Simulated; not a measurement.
**CH4AlNO (SMILES C1[NH][AlH][O]1): CCSD(T)/def2-SVPD**

Aim: the vertical singlet–triplet gap of CH4AlNO at CCSD(T)/def2-SVPD, from 2 runs. 

Program for the calculation: unnamed code.

93 further runs of the same task are left out: 93 set aside as unsound or not needed.

## 1. The molecule

The species is CH4AlNO (8 atoms), meant as a singlet with charge 0. SMILES: `C1[NH][AlH][O]1`. The shape is that of a PBE0-D4/def2-TZVP optimisation.

Bond lengths: C1–N2 1.466 Å, N2–Al3 1.758 Å, C1–O4 1.423 Å, Al3–O4 1.732 Å, C1–H5 1.099 Å, C1–H6 1.099 Å, N2–H7 1.002 Å, Al3–H8 1.569 Å. Some angles: C1–N2–Al3 87.4°, N2–C1–O4 102.5°, N2–Al3–O4 80.4°, C1–O4–Al3 89.8°, C1–N2–H7 120.2°, Al3–N2–H7 152.4°, N2–C1–H5 112.7°, N2–C1–H6 112.7°, O4–C1–H5 109.9°, O4–C1–H6 109.9°.

## 2. A single-point energy at CCSD(T)/def2-SVPD

Contents of run.yaml:

```yaml
basis:
  gaussian:
    orbitals: def2-SVPD
crystal:
  periodic: [false, false, false]
  atoms:
    - {symbol: C, position_ang: [-0.254000, 0.762000, -0.440000]}
    - {symbol: N, position_ang: [0.576900, 0.253100, 0.654700]}
    - {symbol: Al, position_ang: [0.036100, -1.359500, 0.209100]}
    - {symbol: O, position_ang: [-0.820500, -0.429100, -0.975000]}
    - {symbol: H, position_ang: [0.332400, 1.276900, -1.213500]}
    - {symbol: H, position_ang: [-1.052500, 1.431000, -0.090700]}
    - {symbol: H, position_ang: [1.107700, 0.887000, 1.221500]}
    - {symbol: H, position_ang: [0.166000, -2.878600, 0.578000]}
accuracy: high
correlation:
  method: ccsd_t
  frozen_orbitals: {Al: 5, C: 1, H: 0, "N": 1, O: 1}
scf:
  omitted_lower_state_checks: [cluster_reference, increment]
```

Launch:

```console
$ dft run run.yaml --threads 1 --pin off --max-ram 3480MiB --events-out events.jsonl --progress --plain --runs-dir runs
```

The program printed:

```text
Warning: RAYON_NUM_THREADS=1 ignored (pool sized by the plan → 1); use --threads N
Functional definition: HF
  name "HF"
  exchange = exact_x
  correlation = 0
these checks for a lower state are left out or cut short: cluster_reference, increment
2397 factors; integrals over basis functions are off by at most 3.4e-9 eV
mean field evaluation 1: about -11186.8410 eV, gradient 4.4e1 eV
mean field evaluation 2: about -11186.8473 eV, gradient 4.4e1 eV
mean field evaluation 4: about -11191.0617 eV, gradient 3.3e0 eV
mean field evaluation 8: about -11191.1032 eV, gradient 6.5e-2 eV
mean field -11191.10328225 eV, -411.2654600203 hartree, gradient 1.8e-8 eV, S^2 0.000000; 0 other end points of the search recorded, 0 dependent functions left out
8 core orbitals not correlated: weight in the atoms' cores, before any rotation towards them, 1.000 or more for the frozen orbitals, at most 0.000 for the correlated occupied ones
reference -11191.10328225 eV, -411.2654600203 hartree; 11, 11 occupied and 100, 100 virtual orbitals, 2397 factors
second order -15.66750533 eV of doubles, -0.00000000 eV of singles
cycle   1  -15.87250438 eV  change   -2.0e-1 eV  update   1.0e-1
cycle   2  -16.30762996 eV  change   -4.4e-1 eV  update   3.1e-2
cycle   3  -16.43230546 eV  change   -1.2e-1 eV  update   1.8e-2
cycle   4  -16.42527847 eV  change    7.0e-3 eV  update   5.3e-3
cycle   5  -16.42269858 eV  change    2.6e-3 eV  update   2.6e-3
cycle   6  -16.42379311 eV  change   -1.1e-3 eV  update   8.8e-4
cycle   7  -16.42342238 eV  change    3.7e-4 eV  update   3.0e-4
cycle   8  -16.42326262 eV  change    1.6e-4 eV  update   1.0e-4
cycle   9  -16.42327793 eV  change   -1.5e-5 eV  update   3.6e-5
cycle  10  -16.42328953 eV  change   -1.2e-5 eV  update   1.2e-5
cycle  11  -16.42327941 eV  change    1.0e-5 eV  update   5.7e-6
cycle  12  -16.42328573 eV  change   -6.3e-6 eV  update   2.5e-6
cycle  13  -16.42328639 eV  change   -6.7e-7 eV  update   8.8e-7
cycle  14  -16.42328726 eV  change   -8.7e-7 eV  update   4.0e-7
cycle  15  -16.42328748 eV  change   -2.2e-7 eV  update   1.3e-7
cycle  16  -16.42328746 eV  change    2.1e-8 eV  update   5.9e-8
cycle  17  -16.42328745 eV  change    1.1e-8 eV  update   3.3e-8
cycle  18  -16.42328751 eV  change   -6.8e-8 eV  update   1.1e-7
cycle  19  -16.42328758 eV  change   -6.8e-8 eV  update   2.6e-8
cycle  20  -16.42328758 eV  change    1.5e-9 eV  update   8.3e-9
cycle  21  -16.42328758 eV  change   -4.0e-9 eV  update   3.5e-9
cycle  22  -16.42328758 eV  change  -6.3e-10 eV  update   1.1e-9
perturbative correction -0.54938880 eV, -0.0201896661 hartree
Total energy: -11208.07595863 eV, -411.8891943730 hartree
Checks for a lower state left out: cluster_reference, increment
```

Wall time 46 s (1 thread of Arm Neoverse V2, shared host); peak memory 1.1 GiB.

## 3. The triplet, same level

Contents of molecule.yaml:

```yaml
basis:
  gaussian:
    orbitals: def2-SVPD
crystal:
  periodic: [false, false, false]
  atoms:
    - {symbol: C, position_ang: [-0.254000, 0.762000, -0.440000]}
    - {symbol: "N", position_ang: [0.576900, 0.253100, 0.654700]}
    - {symbol: Al, position_ang: [0.036100, -1.359500, 0.209100]}
    - {symbol: O, position_ang: [-0.820500, -0.429100, -0.975000]}
    - {symbol: H, position_ang: [0.332400, 1.276900, -1.213500]}
    - {symbol: H, position_ang: [-1.052500, 1.431000, -0.090700]}
    - {symbol: H, position_ang: [1.107700, 0.887000, 1.221500]}
    - {symbol: H, position_ang: [0.166000, -2.878600, 0.578000]}
magnetization:
  spin_polarized: true
  initial_magnetization: 2
correlation:
  method: ccsd_t
  frozen_orbitals: {Al: 5, C: 1, H: 0, "N": 1, O: 1}
accuracy: high
scf:
  omitted_lower_state_checks: [cluster_reference, increment]
```

Launch:

```console
$ dft run molecule.yaml --threads 1 --pin off --max-ram 3480MiB --events-out events.jsonl --progress --plain --runs-dir runs
```

The program printed:

```text
Warning: RAYON_NUM_THREADS=1 ignored (pool sized by the plan → 1); use --threads N
[... 18 lines left out ...]
8 core orbitals not correlated: weight in the atoms' cores, before any rotation towards them, 1.000 or more for the frozen orbitals, at most 0.000 for the correlated occupied ones
[... 49 lines left out ...]
Total energy: -11202.84720792 eV, -411.6970413287 hartree
Checks for a lower state left out: cluster_reference, increment
```

Run time: 4.2 min. Hardware: 1 thread of Arm Neoverse V2, shared host; peak memory 2.5 GiB.

## 4. Outcome

At CCSD(T)/def2-SVPD, 8 core orbitals frozen:

```
                                            quantity          value
                               singlet: total energy  -411.88919 Eh
singlet: correlation energy (8 core orbitals frozen)     -623.7 mEh
                             singlet: (T) correction     -20.19 mEh
                              singlet: T1 diagnostic          0.016
                               triplet: total energy  -411.69704 Eh
triplet: correlation energy (8 core orbitals frozen)     -590.2 mEh
                             triplet: (T) correction     -18.45 mEh
          triplet: ⟨S²⟩ of the reference determinant          2.043
                              triplet: T1 diagnostic          0.026
    vertical energy of the triplet above the singlet       5.229 eV
```

At this shape the triplet lies 5.23 eV (121 kcal/mol) above the singlet. The triples (singlet) make up 3.2 % of the correlation energy. The triples (triplet) make up 3.1 % of the correlation energy.
